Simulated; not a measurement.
**YTe (element-swapped structure): how the settings move a relaxation**

How sensitive is a relaxation of YTe (element-swapped structure) to its settings? A reference run comes first, then four runs with altered input.

Method: reference: DFT PBE, plane waves, PAW, scalar-relativistic, no spin polarisation.

**1. The system as given**

It takes space group Pm-3m (No. 221, cubic). The conventional cell has a = 3.986 Å, b = 3.986 Å, c = 3.986 Å, α = 90.00°, β = 90.00°, γ = 90.00°. Te (site symmetry m-3m) is surrounded by 8 Y at 3.45 Å. Y (site symmetry m-3m) has 8 Te at 3.45 Å as nearest neighbours.

Coordinates:

```cif
data_structure
_symmetry_space_group_name_H-M 'P 1'
_symmetry_Int_Tables_number 1
_cell_length_a 3.9864
_cell_length_b 3.9864
_cell_length_c 3.9864
_cell_angle_alpha 90.000
_cell_angle_beta 90.000
_cell_angle_gamma 90.000
_cell_volume 63.35
loop_
_atom_site_label
_atom_site_type_symbol
_atom_site_fract_x
_atom_site_fract_y
_atom_site_fract_z
_atom_site_occupancy
Te1 Te 0.00000 0.00000 0.00000 1
Y1 Y 0.50000 0.50000 0.50000 1
```

**2. Baseline**

Contents of input.yaml:

```yaml
crystal:
  lattice:
    - [3.986392, 0.0, 0.0]
    - [0.0, 3.986392, 0.0]
    - [0.0, 0.0, 3.986392]
  atoms:
    - { symbol: Te, position: [0.0, 0.0, 0.0] }
    - { symbol: "Y", position: [0.5, 0.5, 0.5] }
  symmetry: { tolerance: 0.0003 }
kpoints:
  mp_grid: { grid: [5, 5, 5], shift: [0, 0, 0] }
magnetization:
  spin_polarized: false
scf:
  occupations: { method: fermi_dirac, width: 0.0367 }
hamiltonian:
  pseudopotentials: { kind: paw }
  xc: pbe
basis:
  ecutwfc: 420
output:
  forces: true
  stress: true
  eigenvalues: true
relax:
  max_steps: 40
  cell: {}
```

Launch:

```
dft run input.yaml --threads 1 --pin off --max-ram 2560MiB --backend cpu --events-out ev --progress --plain --runs-dir out
```

Standard output, cut to the lines that bear on the results:

```text
Warning: RAYON_NUM_THREADS=1 ignored (pool sized by the plan → 1); use --threads N
[...]
Pseudopotentials: kind: paw
Pseudopotential: Te, paw, valence charge 16, recommended cutoff 420 eV (normal), Te.paw
Pseudopotential: Y, paw, valence charge 11, recommended cutoff 420 eV (normal), Y.paw
Functional definition: PBE
[...]
Crystal: 2 atoms, lattice volume = 63.349 Å³
Basis set: ecut = 420 eV, 1237 PW (Γ), exchange–correlation on 54×54×54 points (8 copies of the dense FFT grid, shifted against one another)
Bands: 18, of which v1, the nominal top of the filled ones, is band 14 counted from 1 (13 counted from 0)
Symmetry: 48 space group operations
Space group: Pm-3m (ITA 221), of the structure as read, at distance tolerance 1.2e-3 Å
[...]
  k-point 0: bands = ["-30.8471", "-24.6372", "-24.6372", "-24.6363", "-24.6363", "-24.6363", "-10.7717", "-10.7717", "-10.7717", "-0.3113", "11.0053", "11.0053", "11.0053", "11.4068", "11.4068", "14.1043", "15.2812", "15.2812"]
[...]
--- Relaxed structure (2 steps of the walk, 2 accepted, 1 SCFs on fresh bases) ---
  F+E_penalty+E_count = -10830.99083763 eV   max|allowed force component| = 1.055e-29 eV/Å   (the final SCF, on the basis selected at the relaxed cell)
  cell:  # Å, volume = 54.3354 Å³
    - [3.7875719776234487, 2.0543252740130515e-33, -1.0271626370065257e-33]
    - [2.0543252740130515e-33, 3.7875719776234487, -2.5679065925163143e-34]
    - [-1.0271626370065257e-33, -2.5679065925163143e-34, 3.7875719776234487]
  atoms:
    - { symbol: Te, position: [-1.7110715369616082e-35, -3.019538006402838e-35, 0.0] }
    - { symbol: Y, position: [0.49999999999999994, 0.49999999999999994, 0.49999999999999994] }
```

Wall time 5 s (1 thread of an x86-64 CPU, shared host); peak memory 0.45 GiB.

**3. Changed: mp_grid.grid [2, 2, 2]**

input.yaml: that of step 2 with these lines changed.

```diff
@@ -10,3 +10,3 @@
 kpoints:
-  mp_grid: { grid: [5, 5, 5], shift: [0, 0, 0] }
+  mp_grid: { grid: [2, 2, 2], shift: [0, 0, 0] }
 magnetization:
@@ -24,2 +24,6 @@
   eigenvalues: true
+  write_density: true
+  write_potential: true
+  elf: true
+  volumetric_format: npy
 relax:
```

Launch:

```
dft run input.yaml --threads 1 --pin off --max-ram 2560MiB --backend cpu --events-out ev --progress --plain --runs-dir out
```

Standard output, cut to the lines that bear on the results:

```text
Warning: RAYON_NUM_THREADS=1 ignored (pool sized by the plan → 1); use --threads N
[...]
[... 4 set-up lines as earlier in the session ...]
[...]
Crystal: 2 atoms, lattice volume = 63.349 Å³
[...]
  F+E_penalty+E_count = -10830.31366145 eV   max|allowed force component| = 3.029e-28 eV/Å   (the final SCF, on the basis selected at the relaxed cell)
  cell:  # Å, volume = 55.4866 Å³
    - [3.814133802430082, 2.6481536735324497e-34, -1.147533258530728e-33]
    - [-7.623472696532809e-34, 3.814133802430082, -1.4444474582904269e-34]
    - [-1.5327192474081751e-33, -1.4444474582904269e-34, 3.814133802430082]
  atoms:
    - { symbol: Te, position: [6.039076012900879e-36, -3.220840540160831e-35, 4.026050675203785e-36] }
    - { symbol: Y, position: [0.5, 0.5, 0.5] }
```

Wall time 7.6 s (1 thread of an x86-64 CPU, shared host); peak memory 0.44 GiB.

Changing the k-point mesh moves the energy by +338.6 meV/atom, and the final volume goes from 54.34 to 55.49 Å³. Sampling errors of the energy have no fixed sign. These settings are too coarse to quote as the system's properties.

(Part 1 of 3 ends here.)
